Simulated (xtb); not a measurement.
# GFN1-xTB run of CH6FSi3 (SMILES F[SiH]1[SiH]C[SiH2]1)

What is the vertical doublet–quartet gap of CH6FSi3 at GFN1-xTB? 

The calculation is run with xtb 6.7.1.

16 further runs of the same task are left out: 16 set aside as unsound or not needed.

### 1 Starting point

CH6FSi3 has 11 atoms, charge 0, and is taken as a doublet. As SMILES, `F[SiH]1[SiH]C[SiH2]1`. The shape is that of a GFN2-xTB optimisation.

Bond lengths: F1–Si2 1.633 Å, Si2–Si3 2.316 Å, Si3–C4 1.946 Å, Si2–Si5 2.333 Å, C4–Si5 1.927 Å, Si2–H6 1.471 Å, Si3–H7 1.481 Å, C4–H8 1.090 Å, C4–H9 1.088 Å, Si5–H10 1.468 Å, Si5–H11 1.466 Å. Some angles: F1–Si2–Si3 107.8°, F1–Si2–Si5 115.0°, Si3–Si2–Si5 80.4°, Si2–Si3–C4 88.5°, Si3–C4–Si5 101.6°, Si2–Si5–C4 88.4°, F1–Si2–H6 97.1°, Si3–Si2–H6 136.9°, Si5–Si2–H6 120.1°, Si2–Si3–H7 129.2°.

### 2 Energy and gradient at GFN1-xTB

xcontrol

```
$chrg 0
$spin 1
$end
```

geom.xyz

```xyz
11

F     -0.31626     2.62199     1.15530
Si     0.59140     1.46701     0.44190
Si     0.28221    -0.50478     1.61609
C     -0.37791    -1.31649    -0.02433
Si    -0.50878     0.21359    -1.18896
H      1.72375     2.32872     0.07018
H      1.28999    -1.38520     2.24994
H      0.32757    -2.05205    -0.41200
H     -1.31705    -1.85340     0.09600
H      0.20508    -0.01797    -2.45086
H     -1.89999     0.49858    -1.55325
```

Run with:

```
$ xtb geom.xyz --gfn 1 --grad -I xcontrol -P 1 > geom.out
```

The program printed, shortened:

```text
* xtb version 6.7.1
[...]
          :  # basis functions                  50          :
[...]
          :  # electrons                        29          :
[...]
          :  Hamiltonian                  GFN1-xTB          :
[...]
          :  net charge                          0          :
          :  unpaired electrons                  1          :
[...]
   *** convergence criteria satisfied after 10 iterations ***
[...]
         ::                     SUMMARY                     ::
         :::::::::::::::::::::::::::::::::::::::::::::::::::::
         :: total energy             -16.014980576262 Eh    ::
         :: gradient norm              0.030323562658 Eh/a0 ::
         :: HOMO-LUMO gap              1.855444116205 eV    ::
         ::.................................................::
         :: SCC energy               -16.124916089804 Eh    ::
         :: -> electrostatic           0.019142325680 Eh    ::
         :: repulsion energy           0.114713984984 Eh    ::
         :: dispersion energy         -0.004778471442 Eh    ::
         :: halogen bond corr.         0.000000000000 Eh    ::
         :: add. restraining           0.000000000000 Eh    ::
         :: total charge               0.000000000000 e     ::
         :::::::::::::::::::::::::::::::::::::::::::::::::::::
[...]
        15        1.0000           -0.3286139              -8.9420 (HOMO)
        16                         -0.2604276              -7.0866 (LUMO)
[...]
     #   Z sym  total        # sym  WBO       # sym  WBO       # sym  WBO
 ---------------------------------------------------------------------------
     1   9 F    1.294 --     2 Si   1.230
     2  14 Si   4.379 --     1 F    1.230     3 Si   1.112     5 Si   0.920
                             6 H    0.897
     3  14 Si   3.492 --     2 Si   1.112     4 C    0.994     7 H    0.911
                             5 Si   0.292
     4   6 C    3.941 --     5 Si   0.999     3 Si   0.994     9 H    0.903
                             8 H    0.891
     5  14 Si   4.188 --     4 C    0.999     2 Si   0.920    10 H    0.910
                            11 H    0.909     3 Si   0.292
     6   1 H    0.993 --     2 Si   0.897
     7   1 H    1.002 --     3 Si   0.911
     8   1 H    0.994 --     4 C    0.891
     9   1 H    1.002 --     4 C    0.903
[...]
          | TOTAL ENERGY              -16.014980576262 Eh   |
          | GRADIENT NORM               0.030323562658 Eh/α |
          | HOMO-LUMO GAP               1.855444116205 eV   |
           -------------------------------------------------
[...]
```

Standard error:

```text
normal termination of xtb
```

Run time: 0.06 s. Hardware: 1 thread of Intel Xeon Platinum 8259CL at 2.50GHz (Skylake/Cascade Lake), shared host.

### 3 The quartet at the same level

coord

```
$coord angs
    -0.3162600     2.6219900     1.1553000  F
     0.5914000     1.4670100     0.4419000  Si
     0.2822100    -0.5047800     1.6160900  Si
    -0.3779100    -1.3164900    -0.0243300  C
    -0.5087800     0.2135900    -1.1889600  Si
     1.7237500     2.3287200     0.0701800  H
     1.2899900    -1.3852000     2.2499400  H
     0.3275700    -2.0520500    -0.4120000  H
    -1.3170500    -1.8534000     0.0960000  H
     0.2050800    -0.0179700    -2.4508600  H
    -1.8999900     0.4985800    -1.5532500  H
$end
```

Run with:

```
$ xtb coord --grad --json --gfn 1 -u 3 -P 1 | tee out.txt
```

The program printed, shortened:

```text
* xtb version 6.7.1
[...]
          :  # basis functions                  50          :
[...]
          :  # electrons                        29          :
[...]
          :  Hamiltonian                  GFN1-xTB          :
[...]
          :  net charge                          0          :
          :  unpaired electrons                  3          :
[...]
   *** convergence criteria satisfied after 11 iterations ***
[...]
         ::                     SUMMARY                     ::
         :::::::::::::::::::::::::::::::::::::::::::::::::::::
         :: total energy             -15.881047588935 Eh    ::
         :: gradient norm              0.031358497487 Eh/a0 ::
         :: HOMO-LUMO gap              0.555316646107 eV    ::
         ::.................................................::
         :: SCC energy               -15.990983102477 Eh    ::
         :: -> electrostatic           0.017665635010 Eh    ::
         :: repulsion energy           0.114713984984 Eh    ::
         :: dispersion energy         -0.004778471442 Eh    ::
         :: halogen bond corr.         0.000000000000 Eh    ::
         :: add. restraining           0.000000000000 Eh    ::
         :: total charge               0.000000000000 e     ::
         :::::::::::::::::::::::::::::::::::::::::::::::::::::
[...]
        16        1.0000           -0.2445440              -6.6544 (HOMO)
        17        0.0000           -0.2241365              -6.0991 (LUMO)
[...]
          | TOTAL ENERGY              -15.881047588935 Eh   |
          | GRADIENT NORM               0.031358497487 Eh/α |
          | HOMO-LUMO GAP               0.555316646107 eV   |
           -------------------------------------------------
[...]
```

Standard error:

```text
normal termination of xtb
```

Wall time 0.06 s (1 thread of Intel Xeon Platinum 8259CL at 2.50GHz (Skylake/Cascade Lake), shared host).

### 4 What came out

Level: GFN1-xTB.

| quantity | value |
| --- | --- |
| doublet: total energy | -16.01498 Eh |
| doublet: dipole moment | 2.18 D |
| doublet: HOMO energy (partly filled) | -8.94 eV |
| doublet: LUMO energy | -7.09 eV |
| doublet: dispersion energy | -12.55 kJ/mol |
| doublet: largest force on an atom | 1.292 eV/Å |
| quartet: total energy | -15.88105 Eh |
| quartet: dipole moment | 1.70 D |
| quartet: HOMO energy (partly filled) | -6.65 eV |
| quartet: LUMO energy | -6.10 eV |
| quartet: dispersion energy | -12.55 kJ/mol |
| quartet: largest force on an atom | 0.800 eV/Å |
| vertical energy of the quartet above the doublet | 3.645 eV |

The method runs without spin polarisation, so open shells lack the exchange term that lowers high spin: such gaps come out too high and can have the wrong sign. The largest force (doublet) is 1.29 eV/Å: the shape isn't a stationary point for this species at this level. At this shape the quartet lies 3.64 eV (352 kJ/mol) above the doublet.
